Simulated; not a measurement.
Here is a calculation.

input.yaml

```yaml
crystal:
  lattice:
    - [0.0, 2.2280102335, 2.2280102335]
    - [2.2280102335, 0.0, 2.2280102335]
    - [2.2280102335, 2.2280102335, 0.0]
  atoms:
    - { symbol: Zr, position_ang: [0.0, 0.0, 0.0] }
    - { symbol: B, position_ang: [2.228010234, 2.228010234, 2.228010234] }
hamiltonian:
  xc: pbe
  pseudopotentials: { kind: paw, core: large }
kpoints:
  mp_grid: { grid: [10, 10, 10] }
scf:
  occupations: { method: fermi_dirac, width: 0.01 }
output:
  forces: true
  stress: true
  eigenvalues: true
  bader: true
  populations: true
  write_density: true
  write_potential: true
  elf: true
  volumetric_format: npy
```

Potentials or basis: built-in PAW.

The run is started by

```console
$ dft run input.yaml --threads 1 --pin off --max-ram 2560MiB --backend cpu --events-out ev --progress --plain --runs-dir out
```

Task: Estimate the Bader charges.

Result: Zr +1.34; B -1.34 e.

Task: What does it give for the band gap on the k mesh?

Result: None (metal or under the smearing width).

Task: Estimate the pressure.

Result: 78.5 GPa.

A run of the calculation behind this (2 atoms in its input) needed 13 s (wall time) on one thread of Intel Xeon Platinum 8375C (Ice Lake). The host was shared, and the program was a development build.
